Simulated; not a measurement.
# H on a two-dimensional sheet of HfO₂ of the 1T type: a line through a two-coordinate scan

Aim: follow the energy of H on a two-dimensional sheet of HfO₂ of the 1T type (3 atoms of substrate and one adsorbate in a 1 × 1 cell) along one coordinate, height of H4 above the plane of O2, with the other held at position of H4 along the long diagonal of the hexagonal surface cell, from above O2 = 1.87 Å.

Method: DFT PBE+D3(BJ), scalar-relativistic, plane waves, PAW.

21 further runs of the same task are left out: 21 set aside as unsound or not needed. Runs told in other sessions of the task aren't counted.

## (1) The starting structure

It takes space group P3m1 (No. 156, trigonal). Conventional cell: a = 3.243 Å, b = 3.243 Å, c = 18.947 Å, α = 90.00°, β = 90.00°, γ = 120.00°. Hf (site symmetry 3m) has 3 H at 1.99 Å and 6 O at 2.11 Å in its first shell of neighbours. Around O (site symmetry 3m) lie 3 H at 1.90 Å and 3 Hf at 2.11 Å. Around O (site symmetry 3m) lie 1 H at 1.65 Å and 3 Hf at 2.11 Å. H (site symmetry 3m) is surrounded by 4 O at 1.65 to 1.90 Å and 3 Hf at 1.99 Å.

Structure file:

```
Hf O H
1.0
     3.24292    0.00000    0.00000
    -1.62146    2.80845    0.00000
     0.00000    0.00000   18.94708
Hf O H
1 2 1
Direct
  0.00000 0.00000 0.26250
  0.33333 0.66667 0.31388
  0.66667 0.33333 0.21111
  0.66667 0.33333 0.29804
```

This is the geometry of the first run shown, built on a cell relaxed beforehand with the same method.

## (2) Plan of the line

Atoms count from 1 in the order of the input.

H is moved along a line over the surface and along the normal, above a rigid substrate.

The axes are (1) position of H4 along the long diagonal of the hexagonal surface cell, from above O2: 9 values from 0.00 to 4.99 Å, periodic; (2) height of H4 above the plane of O2: 8 values from −0.30 to 2.85 Å.

Nothing else is relaxed. Points are written as (first, second).

## (3) Grid point (1.87 Å, −0.30 Å)

The cell repeats along c, and a dipole correction in the vacuum removes the field between the copies.

input.yaml reads:

```yaml
crystal:
  lattice:
    - [3.2429183338, 0.0, 0.0]
    - [-1.6214591669, 2.8084496594, 0.0]
    - [0.0, 0.0, 18.9470812416]
  atoms:
    - { symbol: Hf, position: [0.0, 0.0, 0.2624964002] }
    - { symbol: O, position: [0.3333333333, 0.6666666667, 0.3138784896] }
    - { symbol: O, position: [0.6666666667, 0.3333333333, 0.2111143109] }
    - { symbol: H, position: [0.6666666667, 0.3333333333, 0.2980449162], spin: 1.0 }
basis:
  ecutwfc: 420
kpoints:
  mp_grid: { grid: [9, 9, 1] }
hamiltonian:
  xc: pbe
  pseudopotentials: { kind: paw, paw: { folder: soft_1 } }
  dispersion: d3bj
scf:
  occupations: { method: gaussian, width: 0.05 }
output:
  forces: true
  eigenvalues: true
  populations: true
magnetization:
  spin_polarized: true
efield:
  axis: 3
  dipole_correction: true
  ramp_width: 0.04
```

Started as:

```console
$ dft run input.yaml --threads 1 --pin off --max-ram 3072MiB --backend cpu --events-out ev --progress --plain --runs-dir out
```

Output, cut to the lines that bear on the results:

```text
Warning: RAYON_NUM_THREADS=1 ignored (pool sized by the plan → 1); use --threads N
[...]
Pseudopotentials: kind: paw
Pseudopotential: Hf, paw, valence charge 26, recommended cutoff 420 eV (normal), <dir>
Pseudopotential: O, paw, valence charge 6, recommended cutoff 420 eV (normal), <dir>
Pseudopotential: H, paw, valence charge 1, recommended cutoff 420 eV (normal), <dir>
Functional definition: PBE
[...]
Crystal: 4 atoms, lattice volume = 172.562 Å³
Basis set: ecut = 420 eV, 3435 PW (Γ), exchange–correlation on 48×48×256 points (8 copies of the dense FFT grid, shifted against one another)
Bands: 24, of which v1, the nominal top of the filled ones, is band 20 counted from 1 (19 counted from 0)
Symmetry: 6 space group operations
[...]
Dipole field:    D = -0.008210 V/Å  (p = -0.007830 e·Å, saw-weighted, corrected)
Work function:   Φ+ = 4.8519 eV   Φ− = 4.6963 eV
Levels:          The Fermi level and band energies are counted from a zero that moves with the ramp; work functions are not
[...]
--- Forces (eV/Å), atoms counted from 1 ---
  atom   1  Hf    -0.00000000    -0.00000000    -0.28988605
  atom   2  O      0.00000000    -0.00000000     1.21481649
  atom   3  O     -0.00000000    -0.00000000    -2.63162505
  atom   4  H      0.00000000    -0.00000000     1.70668968
[...]
--- Band table (eV; the first three rows and the last of 24) ---
[... band rows left out ...]
[...]
--- Löwdin populations: 4 sites ---
  site symbol       q [e]    m [muB]
     0     Hf     24.7038     0.0817
     1      O      6.5993     0.1414
     2      O      6.6165     0.1400
     3      H      0.9264     0.1672
  spilling = 0.003948 (of n_electrons = 39.000000)
```

Wall time 28 s (1 thread of Arm Neoverse V2, shared host); peak memory 0.4 GiB.

This gives work function 4.85 eV (top face), 4.70 eV (bottom face); dipole along +c -0.008 e·Å per cell.

[end of part 1 of 4]
